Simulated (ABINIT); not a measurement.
# CuF (P4/mmm) in ABINIT: equation of state

Aim: energy against volume of CuF in PBE, for its equilibrium volume and stiffness.

Everything below comes from runs of ABINIT 10.8.3 (patched build). Logs are shortened: lines on timing, memory, paths and dates and some standing lists are left out, and cuts for length are marked. The log counts tension as positive stress, the text compression.

**1. The structure**

Symmetry: P4/mmm, No. 123, tetragonal system. Conventional cell: a = 2.471 Å, b = 2.471 Å, c = 3.417 Å, α = 90.00°, β = 90.00°, γ = 90.00°. Cu (site symmetry 4/mmm) has 8 F at 2.44 Å and 4 Cu at 2.47 Å as nearest neighbours. Around F (site symmetry 4/mmm) lie 8 Cu at 2.44 Å and 4 F at 2.47 Å.

The cell was built by a generator and needn't be a form met in nature.

**2. Equation of state, PBE**

Contents of run.abi:

```
# Datasets: one volume each
ndtset 7
getwfk -1
scalecart1 3*0.9795861087
scalecart2 3*0.9864848297
scalecart3 3*0.9932883884
scalecart4 3*1.0000000000
scalecart5 3*1.0066227096
scalecart6 3*1.0131594038
scalecart7 3*1.0196128224

# Pseudopotentials
pp_dirpath "./"
pseudos "Cu.GGA_PBE-JTH.xml, F.GGA_PBE-JTH.xml"

# Structure
acell 3*1.0 Angstrom
rprim
     2.4710065500     0.0000000000     0.0000000000
     0.0000000000     2.4710065500     0.0000000000
     0.0000000000     0.0000000000     3.4165013900
ntypat 2
znucl 29 9
natom 2
typat 1 2
xred
     0.0000000000     0.0000000000     0.0000000000
     0.5000000000     0.5000000000     0.5000000000

# Plane-wave basis
ecut 707.496042 eV
pawecutdg 48.0
pawxcdev 0

# k points
kptopt 1
ngkpt 11 11 8
nshiftk 1
shiftk 0.0 0.0 0.0

# Exchange and correlation
ixc 11

# Bands and occupations
nband 17
occopt 3
tsmear 0.00183747

# SCF cycle
nstep 100
tolvrs 1.0e-9

# Output
iomode 3
prtwf 1
prtden 0
prteig 0
prtebands 0
enunit 1
```

Potentials or basis: JTH PAW PBE v2.0.

On the command line:

```bash
> abinit run.abi > log 2>&1
```

run.abo:

```text
.Version 10.8.3 of ABINIT
 DATASET    1 : space group P4/m m m (#123); Bravais tP (primitive tetrag.)
================================================================================
 Values of the parameters that define the memory need for DATASET  1.
     intxc =       0    ionmov =       0      iscf =      17    lmnmax =      18
     lnmax =       6     mgfft =      30  mpssoang =       3    mqgrid =    3001
     natom =       2  nloc_mem =       2    nspden =       1   nspinor =       1
    nsppol =       1      nsym =      16    n1xccc =       1    ntypat =       2
    occopt =       3   xclevel =       2
       mpw =         856          nfft =       17280          nkpt =         105
 PAW method is used; the additional fine FFT grid is defined by:
   mgfftf=        40    nfftf =     36000
================================================================================
================================================================================
[... 71 lines left out ...]
 DATASET    7 : space group P4/m m m (#123); Bravais tP (primitive tetrag.)
================================================================================
 Values of the parameters that define the memory need for DATASET  7.
     intxc =       0    ionmov =       0      iscf =      17    lmnmax =      18
     lnmax =       6     mgfft =      32  mpssoang =       3    mqgrid =    3001
     natom =       2  nloc_mem =       2    nspden =       1   nspinor =       1
    nsppol =       1      nsym =      16    n1xccc =       1    ntypat =       2
    occopt =       3   xclevel =       2
       mpw =         967          nfft =       18432          nkpt =         105
 PAW method is used; the additional fine FFT grid is defined by:
   mgfftf=        45    nfftf =     40500
================================================================================
================================================================================

--------------------------------------------------------------------------------
------------- Echo of variables that govern the present computation ------------
--------------------------------------------------------------------------------
 -outvars: echo values of preprocessed input variables --------
            acell      1.8897261259E+00  1.8897261259E+00  1.8897261259E+00 Bohr
              amu      6.35460000E+01  1.89984032E+01
             ecut      2.60000000E+01 Hartree
           enunit           1
           getwfk          -1
                       outvar_i_n : Printing only first  50 k-points.
              ixc          11
           jdtset        1    2    3    4    5    6    7
                       outvar_i_n : Printing only first  50 k-points.
         kptrlatt       11    0    0      0   11    0      0    0    8
          kptrlen1     5.03162269E+01
          kptrlen2     5.06705782E+01
          kptrlen3     5.10200415E+01
          kptrlen4     5.13647820E+01
          kptrlen5     5.17049560E+01
          kptrlen6     5.20407119E+01
          kptrlen7     5.23721903E+01
            natom           2
            nband          17
           ndtset           7
            ngfft1         24      24      30
            ngfft2         24      24      30
            ngfft3         24      24      30
            ngfft4         24      24      30
            ngfft5         24      24      30
            ngfft6         24      24      32
            ngfft7         24      24      32
          ngfftdg1         30      30      40
          ngfftdg2         30      30      40
          ngfftdg3         30      30      45
          ngfftdg4         30      30      45
          ngfftdg5         30      30      45
          ngfftdg6         30      30      45
          ngfftdg7         30      30      45
             nkpt         105
            nstep         100
             nsym          16
           ntypat           2
                       prtocc : prtvol=0, do not print more k-points.
           occopt           3
        pawecutdg      4.80000000E+01 Hartree
         pawxcdev           0
           prtden           0
        prtebands           0
           prteig           0
            rprim1     2.4205636909E+00  0.0000000000E+00  0.0000000000E+00
                       0.0000000000E+00  2.4205636909E+00  0.0000000000E+00
                       0.0000000000E+00  0.0000000000E+00  3.3467573020E+00
            rprim2     2.4376104757E+00  0.0000000000E+00  0.0000000000E+00
                       0.0000000000E+00  2.4376104757E+00  0.0000000000E+00
                       0.0000000000E+00  0.0000000000E+00  3.3703267919E+00
            rprim3     2.4544221138E+00  0.0000000000E+00  0.0000000000E+00
                       0.0000000000E+00  2.4544221138E+00  0.0000000000E+00
                       0.0000000000E+00  0.0000000000E+00  3.3935711596E+00
            rprim4     2.4710065500E+00  0.0000000000E+00  0.0000000000E+00
                       0.0000000000E+00  2.4710065500E+00  0.0000000000E+00
                       0.0000000000E+00  0.0000000000E+00  3.4165013900E+00
            rprim5     2.4873713088E+00  0.0000000000E+00  0.0000000000E+00
                       0.0000000000E+00  2.4873713088E+00  0.0000000000E+00
                       0.0000000000E+00  0.0000000000E+00  3.4391278866E+00
            rprim6     2.5035235230E+00  0.0000000000E+00  0.0000000000E+00
                       0.0000000000E+00  2.5035235230E+00  0.0000000000E+00
                       0.0000000000E+00  0.0000000000E+00  3.4614605114E+00
            rprim7     2.5194699626E+00  0.0000000000E+00  0.0000000000E+00
                       0.0000000000E+00  2.5194699626E+00  0.0000000000E+00
                       0.0000000000E+00  0.0000000000E+00  3.4835086250E+00
          spgroup         123
           tolvrs      1.00000000E-09
           tsmear      1.83747000E-03 Hartree
            typat      1  2
           useylm           1
                       outvars : Printing only first  50 k-points.
           xangst1     0.0000000000E+00  0.0000000000E+00  0.0000000000E+00
                       1.2102818454E+00  1.2102818454E+00  1.6733786510E+00
           xangst2     0.0000000000E+00  0.0000000000E+00  0.0000000000E+00
                       1.2188052378E+00  1.2188052378E+00  1.6851633959E+00
           xangst3     0.0000000000E+00  0.0000000000E+00  0.0000000000E+00
                       1.2272110569E+00  1.2272110569E+00  1.6967855798E+00
           xangst4     0.0000000000E+00  0.0000000000E+00  0.0000000000E+00
                       1.2355032750E+00  1.2355032750E+00  1.7082506950E+00
           xangst5     0.0000000000E+00  0.0000000000E+00  0.0000000000E+00
                       1.2436856544E+00  1.2436856544E+00  1.7195639433E+00
           xangst6     0.0000000000E+00  0.0000000000E+00  0.0000000000E+00
                       1.2517617615E+00  1.2517617615E+00  1.7307302557E+00
           xangst7     0.0000000000E+00  0.0000000000E+00  0.0000000000E+00
                       1.2597349813E+00  1.2597349813E+00  1.7417543125E+00
            xcart1     0.0000000000E+00  0.0000000000E+00  0.0000000000E+00
                       2.2871012230E+00  2.2871012230E+00  3.1622273553E+00
            xcart2     0.0000000000E+00  0.0000000000E+00  0.0000000000E+00
                       2.3032081003E+00  2.3032081003E+00  3.1844972957E+00
            xcart3     0.0000000000E+00  0.0000000000E+00  0.0000000000E+00
                       2.3190927962E+00  2.3190927962E+00  3.2064600402E+00
            xcart4     0.0000000000E+00  0.0000000000E+00  0.0000000000E+00
                       2.3347628174E+00  2.3347628174E+00  3.2281259679E+00
            xcart5     0.0000000000E+00  0.0000000000E+00  0.0000000000E+00
                       2.3502252735E+00  2.3502252735E+00  3.2495049088E+00
            xcart6     0.0000000000E+00  0.0000000000E+00  0.0000000000E+00
                       2.3654869041E+00  2.3654869041E+00  3.2706061811E+00
            xcart7     0.0000000000E+00  0.0000000000E+00  0.0000000000E+00
                       2.3805541059E+00  2.3805541059E+00  3.2914386292E+00
             xred      0.0000000000E+00  0.0000000000E+00  0.0000000000E+00
                       5.0000000000E-01  5.0000000000E-01  5.0000000000E-01
            znucl       29.00000    9.00000

================================================================================

 chkinp: Checking input parameters for consistency, jdtset=   1.

 chkinp: Checking input parameters for consistency, jdtset=   2.

 chkinp: Checking input parameters for consistency, jdtset=   3.

 chkinp: Checking input parameters for consistency, jdtset=   4.
[... 31 lines left out ...]
 getcut: wavevector=  0.0000  0.0000  0.0000  ngfft=  24  24  30
         ecut(hartree)=     26.000   => boxcut(ratio)=   2.06655

 Fine grid specifications (used for densities):

 getcut: wavevector=  0.0000  0.0000  0.0000  ngfft=  30  30  40
         ecut(hartree)=     48.000   => boxcut(ratio)=   2.02792

--- Pseudopotential description ------------------------------------------------
- pspini: atom type   1  psp file is ./Cu.GGA_PBE-JTH.xml
 Pseudopotential format is: paw10
 basis_size (lnmax)=  6 (lmn_size= 18), orbitals=   0   0   1   1   2   2
 Spheres core radius: rc_sph= 2.00090475
 Shapefunction is SIN type: shapef(r)=[sin(pi*r/rshp)/(pi*r/rshp)]**2
 Radius for shape functions =  1.80603571
 Compensation charge density is not taken into account in XC energy/potential

- pspini: atom type   2  psp file is ./F.GGA_PBE-JTH.xml
 Pseudopotential format is: paw10
 basis_size (lnmax)=  4 (lmn_size=  8), orbitals=   0   0   1   1
 Spheres core radius: rc_sph= 1.40288605
 Shapefunction is SIN type: shapef(r)=[sin(pi*r/rshp)/(pi*r/rshp)]**2
 Radius for shape functions =  1.20455331
 Compensation charge density is not taken into account in XC energy/potential

   1.11609473E+03                                ecore*ucvol(ha*bohr**3)
--------------------------------------------------------------------------------

[... 7 lines left out ...]

     iter   Etot(hartree)      deltaE(h)  residm     nres2
 ETOT  1  -217.50528773278    -2.175E+02 4.909E+01 1.212E+01
 ETOT  2  -222.67649369881    -5.171E+00 3.058E-01 1.944E+02
 ETOT  3  -222.38781561256     2.887E-01 8.988E-02 3.589E+01
 ETOT  4  -222.36161611534     2.620E-02 1.043E-01 1.873E+01
 ETOT  5  -222.32170810942     3.991E-02 2.625E-02 3.690E+00
 ETOT  6  -222.31248807947     9.220E-03 2.303E-02 4.159E-01
 ETOT  7  -222.31129757653     1.191E-03 6.528E-03 6.185E-02
 ETOT  8  -222.31135131543    -5.374E-05 2.640E-02 6.913E-03
 ETOT  9  -222.31134543848     5.877E-06 1.849E-03 3.023E-03
 ETOT 10  -222.31134297960     2.459E-06 1.715E-03 2.065E-04
 ETOT 11  -222.31134279116     1.884E-07 2.632E-03 6.380E-06
[... 1231 lines left out ...]
 Cartesian components of stress tensor (hartree/bohr^3)
  sigma(1 1)= -1.62828101E-04  sigma(3 2)=  0.00000000E+00
  sigma(2 2)= -1.62828101E-04  sigma(3 1)=  0.00000000E+00
  sigma(3 3)=  5.61370305E-04  sigma(2 1)=  0.00000000E+00

-Cartesian components of stress tensor (GPa)         [Pressure= -2.3116E+00 GPa]
- sigma(1 1)= -4.79056814E+00  sigma(3 2)=  0.00000000E+00
- sigma(2 2)= -4.79056814E+00  sigma(3 1)=  0.00000000E+00
- sigma(3 3)=  1.65160846E+01  sigma(2 1)=  0.00000000E+00

== END DATASET(S) ==============================================================
================================================================================

 -outvars: echo values of variables after computation  --------
            acell      1.8897261259E+00  1.8897261259E+00  1.8897261259E+00 Bohr
           etotal1    -2.2231134281E+02
           etotal2    -2.2231245261E+02
           etotal3    -2.2231327130E+02
           etotal4    -2.2231382728E+02
           etotal5    -2.2231414823E+02
           etotal6    -2.2231426514E+02
           etotal7    -2.2231419649E+02
            fcart1    -0.0000000000E+00 -0.0000000000E+00 -0.0000000000E+00
                      -0.0000000000E+00 -0.0000000000E+00 -0.0000000000E+00
            fcart2    -0.0000000000E+00 -0.0000000000E+00 -0.0000000000E+00
                      -0.0000000000E+00 -0.0000000000E+00 -0.0000000000E+00
            fcart3    -0.0000000000E+00 -0.0000000000E+00 -0.0000000000E+00
                      -0.0000000000E+00 -0.0000000000E+00 -0.0000000000E+00
            fcart4    -0.0000000000E+00 -0.0000000000E+00 -0.0000000000E+00
                      -0.0000000000E+00 -0.0000000000E+00 -0.0000000000E+00
            fcart5    -0.0000000000E+00 -0.0000000000E+00 -0.0000000000E+00
                      -0.0000000000E+00 -0.0000000000E+00 -0.0000000000E+00
            fcart6    -0.0000000000E+00 -0.0000000000E+00 -0.0000000000E+00
                      -0.0000000000E+00 -0.0000000000E+00 -0.0000000000E+00
            fcart7    -0.0000000000E+00 -0.0000000000E+00 -0.0000000000E+00
                      -0.0000000000E+00 -0.0000000000E+00 -0.0000000000E+00
            rprim1     2.4205636909E+00  0.0000000000E+00  0.0000000000E+00
[... 30 lines left out ...]
           strten6    -2.2993505942E-04 -2.2993505942E-04  5.1134909631E-04
                       0.0000000000E+00  0.0000000000E+00  0.0000000000E+00
           strten7    -1.6282810139E-04 -1.6282810139E-04  5.6137030524E-04
                       0.0000000000E+00  0.0000000000E+00  0.0000000000E+00
           xangst1     0.0000000000E+00  0.0000000000E+00  0.0000000000E+00
                       1.2102818454E+00  1.2102818454E+00  1.6733786510E+00
           xangst2     0.0000000000E+00  0.0000000000E+00  0.0000000000E+00
                       1.2188052378E+00  1.2188052378E+00  1.6851633959E+00
           xangst3     0.0000000000E+00  0.0000000000E+00  0.0000000000E+00
                       1.2272110569E+00  1.2272110569E+00  1.6967855798E+00
           xangst4     0.0000000000E+00  0.0000000000E+00  0.0000000000E+00
                       1.2355032750E+00  1.2355032750E+00  1.7082506950E+00
           xangst5     0.0000000000E+00  0.0000000000E+00  0.0000000000E+00
                       1.2436856544E+00  1.2436856544E+00  1.7195639433E+00
           xangst6     0.0000000000E+00  0.0000000000E+00  0.0000000000E+00
                       1.2517617615E+00  1.2517617615E+00  1.7307302557E+00
           xangst7     0.0000000000E+00  0.0000000000E+00  0.0000000000E+00
                       1.2597349813E+00  1.2597349813E+00  1.7417543125E+00
             xred      0.0000000000E+00  0.0000000000E+00  0.0000000000E+00
                       5.0000000000E-01  5.0000000000E-01  5.0000000000E-01
 Calculation completed.
```

Wall time 4.5 min (1 thread of Arm Neoverse V2, shared host); peak memory 0.17 GiB.

What came out:

```yaml
Equilibrium_volume: 10.87 Å³/atom
Bulk_modulus_at_fixed_shape_and_positions: 99 GPa
Pressure_derivative_of_the_bulk_modulus: 5.1
```

Energy against volume, from the lowest point:
| volume (Å³/atom) | energy (meV/atom) |
| --- | --- |
| 9.805 | 39.76 |
| 10.013 | 24.66 |
| 10.222 | 13.52 |
| 10.430 | 5.96 |
| 10.639 | 1.59 |
| 10.848 | 0.00 |
| 11.056 | 0.93 |

Caveat: pressures at fixed basis lie under the slope of the energies; the cell was scaled at fixed shape and fractional positions, which overstates the stiffness of a crystal with free parameters, most of all of layers and chains; the run has no spin polarisation.
